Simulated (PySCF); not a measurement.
# C3H5NSi (SMILES C#C[SiH2]N=C) at PBE/aug-cc-pVDZ

What is the vertical ionisation energy of C3H5NSi at PBE/aug-cc-pVDZ? The job is set up through a Python script.

Program for the calculation: PySCF 2.14.0.

### 1 The molecule

The species is C3H5NSi (10 atoms), meant as a singlet with charge 0. SMILES: `C#C[SiH2]N=C`. Geometry: relaxed at GFN2-xTB. This is one conformer, not always the lowest.

Bond lengths: C1–C2 1.203 Å, C2–Si3 1.856 Å, Si3–N4 1.727 Å, N4–C5 1.245 Å, C1–H6 1.053 Å, Si3–H7 1.462 Å, Si3–H8 1.462 Å, C5–H9 1.089 Å, C5–H10 1.095 Å. Some angles: C1–C2–Si3 176.8°, C2–Si3–N4 115.8°, Si3–N4–C5 134.2°, C2–C1–H6 178.9°, C2–Si3–H7 109.0°, C2–Si3–H8 109.2°, N4–Si3–H7 103.7°, N4–Si3–H8 103.8°, N4–C5–H9 119.4°, N4–C5–H10 124.8°.

### 2 The energy at PBE/aug-cc-pVDZ

geometry.xyz reads:

```xyz
10
C3H5NSi
C      0.878710    -0.733590     2.284600
C      0.567370    -0.872850     1.131300
Si     0.070000    -0.986000    -0.653650
N     -0.528930     0.472050    -1.359800
C     -0.718360     1.627670    -0.935920
H      1.158840    -0.630260     3.294070
H      1.250060    -1.302120    -1.457200
H     -1.047390    -1.920310    -0.782290
H     -1.116240     2.385300    -1.608710
H     -0.514070     1.960110     0.087590
```

input.py reads:

```python
from pyscf import gto, dft

mol = gto.Mole()
mol.atom = 'geometry.xyz'
mol.max_memory = 1860
mol.basis = 'aug-cc-pvdz'
mol.spin = 0
mol.verbose = 4
mol.build()

ks = dft.RKS(mol, xc='pbe')
ks.grids.level = 3
ks.conv_tol = 1e-10
ks.kernel()
if not ks.converged:
    ks = ks.newton().run(ks.mo_coeff, ks.mo_occ)

e_final = ks.e_tot
print(f'total energy: {e_final:.8f} hartree')
```

Launch:

```console
$ OMP_NUM_THREADS=1 python input.py
```

Output:

```text
PySCF version 2.14.0

[... 85 lines left out ...]
converged SCF energy = -461.127545156244
total energy: -461.12754516 hartree
```

It took 26 s on 1 thread of Arm Neoverse V1, shared host; peak memory 1.2 GiB.

### 3 The doublet cation, same level

mol.xyz reads:

```xyz
10

C      0.878710    -0.733590     2.284600
C      0.567370    -0.872850     1.131300
Si     0.070000    -0.986000    -0.653650
N     -0.528930     0.472050    -1.359800
C     -0.718360     1.627670    -0.935920
H      1.158840    -0.630260     3.294070
H      1.250060    -1.302120    -1.457200
H     -1.047390    -1.920310    -0.782290
H     -1.116240     2.385300    -1.608710
H     -0.514070     1.960110     0.087590
```

job.py reads:

```python
from pyscf import gto, dft

mol = gto.M(
    atom='mol.xyz',
    spin=1,
    basis='aug-cc-pvdz',
    verbose=3,
    max_memory=1860,
    charge=1,
)

mf = dft.UKS(mol)
mf.xc = 'pbe'
mf.conv_tol = 1e-10
mf.grids.level = 3
mf.kernel()
if not mf.converged:
    mf = mf.newton().run(mf.mo_coeff, mf.mo_occ)

e_tot = mf.e_tot
print('E = %.10f Eh' % e_tot)
```

Launch:

```console
$ OMP_NUM_THREADS=1 python job.py
```

Output:

```text
WARN: HOMO -0.285131804348343 >= LUMO -0.285131804348345

converged SCF energy = -460.79786733582  <S^2> = 0.75522666  2S+1 = 2.0052198
E = -460.7978673358 Eh
```

Run time: 59 s. Hardware: 1 thread of Arm Neoverse V1, shared host; peak memory 1.3 GiB.

### 4 Results

At PBE/aug-cc-pVDZ:

```
                                          quantity          value
                     singlet C3H5NSi: total energy  -461.12755 Eh
                    singlet C3H5NSi: dipole moment         1.47 D
                      singlet C3H5NSi: HOMO energy       -5.77 eV
                      singlet C3H5NSi: LUMO energy       -2.06 eV
                    singlet C3H5NSi: HOMO–LUMO gap        3.71 eV
                      doublet cation: total energy  -460.79787 Eh
doublet cation: HOMO energy (highest over α and β)      -12.22 eV
 doublet cation: LUMO energy (lowest over α and β)      -12.01 eV
                              doublet cation: ⟨S²⟩          0.755
vertical ionisation energy (to the doublet cation)       8.971 eV
```

**Reading.** Removing an electron at fixed nuclei costs 8.97 eV (207 kcal/mol). −ε(HOMO) before ionisation, 5.77 eV, is 3.20 eV below this ionisation energy. Mulliken charges (doublet cation) run from -0.95 on C2 to +1.81 on C1; in a basis this large or diffuse they mean little.
